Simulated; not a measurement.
# Li3Bi5C2: a trial structure relaxed

Where does this trial cell of Li3Bi5C2 go when cell and atoms are let free?

Program: an electronic-structure code. Level of theory: DFT PBE, scalar-relativistic, plane waves, PAW. These are calculated values, not measurements.

**1. The system as given**

It takes space group P-62m (No. 189, hexagonal). Conventional cell: a = 5.797 Å, b = 5.797 Å, c = 7.981 Å, α = 90.00°, β = 90.00°, γ = 120.00°. Li (site symmetry m2m) has 2 C at 1.74 Å in its first shell of neighbours. Around Bi (site symmetry -62m) lie 3 Li at 2.42 Å. Bi (site symmetry 3) is surrounded by 1 C at 1.97 Å. C (site symmetry -6) has 3 Li at 1.74 Å and 2 Bi at 1.97 Å in its first shell of neighbours.

As a file:

```
Li Bi C
1.0
     5.79694    0.00000    0.00000
    -2.89847    5.02030    0.00000
     0.00000    0.00000    7.98110
Li Bi C
3 5 2
Direct
  0.41677 0.00000 0.50000
  0.00000 0.41677 0.50000
  0.58323 0.58323 0.50000
  0.00000 0.00000 0.50000
  0.33333 0.66667 0.25338
  0.33333 0.66667 0.74662
  0.66667 0.33333 0.74662
  0.66667 0.33333 0.25338
  0.33333 0.66667 0.50000
  0.66667 0.33333 0.50000
```

Recipe of the guess: random cell by space group and Wyckoff sites (P-62m, No. 189). Its size is a rough estimate.

**2. The guess as it stands, on a coarse mesh**

File input.yaml:

```yaml
crystal:
  lattice:
    - [5.79694075, 0.0, 0.0]
    - [-2.89847038, 5.02029795, 0.0]
    - [0.0, 0.0, 7.9810962]
  atoms:
    - { symbol: Li, position: [0.41676744, 0.0, 0.5] }
    - { symbol: Li, position: [0.0, 0.41676744, 0.5] }
    - { symbol: Li, position: [0.58323256, 0.58323256, 0.5] }
    - { symbol: Bi, position: [0.0, 0.0, 0.5] }
    - { symbol: Bi, position: [0.33333333, 0.66666667, 0.25337585] }
    - { symbol: Bi, position: [0.33333333, 0.66666667, 0.74662415] }
    - { symbol: Bi, position: [0.66666667, 0.33333333, 0.74662415] }
    - { symbol: Bi, position: [0.66666667, 0.33333333, 0.25337585] }
    - { symbol: C, position: [0.33333333, 0.66666667, 0.5] }
    - { symbol: C, position: [0.66666667, 0.33333333, 0.5] }
basis:
  ecutwfc: 420
kpoints:
  mp_grid: { grid: [3, 3, 2] }
hamiltonian:
  xc: pbe
scf:
  occupations: { method: gaussian, width: 0.1 }
  lower_state_search: "off"
output:
  forces: true
  stress: true
  eigenvalues: true
```

Launch:

```sh
$ dft run input.yaml --threads 1 --pin off --max-ram 2560MiB --backend cpu --events-out ev --progress --plain --runs-dir out
```

Output, shortened:

```text
[...]
SCF converged after 9 iterations
Free energy (F): -63086.143532 eV
[...]
E sigma→0 (E₀):  -63086.122619 eV
Entropy (-TS):   -0.041827 eV (-4.183 meV/atom)
Fermi energy:    8.315803 eV
[...]
--- Forces (eV/Å), atoms counted from 1 ---
  atom   1  Li    -0.19110090    -0.00000000     0.00000000
  atom   2  Li     0.09555045    -0.16549823     0.00000000
  atom   3  Li     0.09555045     0.16549823     0.00000000
  atom   4  Bi    -0.00000000     0.00000000     0.00000000
  atom   5  Bi    -0.00000000     0.00000000    -5.48061782
  atom   6  Bi    -0.00000000     0.00000000     5.48061782
  atom   7  Bi     0.00000000    -0.00000000     5.48061782
  atom   8  Bi     0.00000000    -0.00000000    -5.48061782
[...]
--- Stress (GPa, compression-positive) ---
       17.199659       0.000000       0.000000
       -0.000000      17.199659       0.000000
        0.000000       0.000000      30.495307
  P = ⅓ Tr σ = 21.6315 GPa (216.315 kbar)
--- Band table (eV; the first three rows and the last of 6) ---
[...]
```

Run time: 6 s. Hardware: 1 thread of Intel Xeon Platinum 8375C at 2.90GHz (Ice Lake), shared host; peak memory 0.45 GiB.

The probe gives pressure 21.6 GPa, largest force 5.48 eV/Å, gap on this mesh none (metal). A cheap, loose relaxation comes first.

(Part 1 of 3 ends here.)
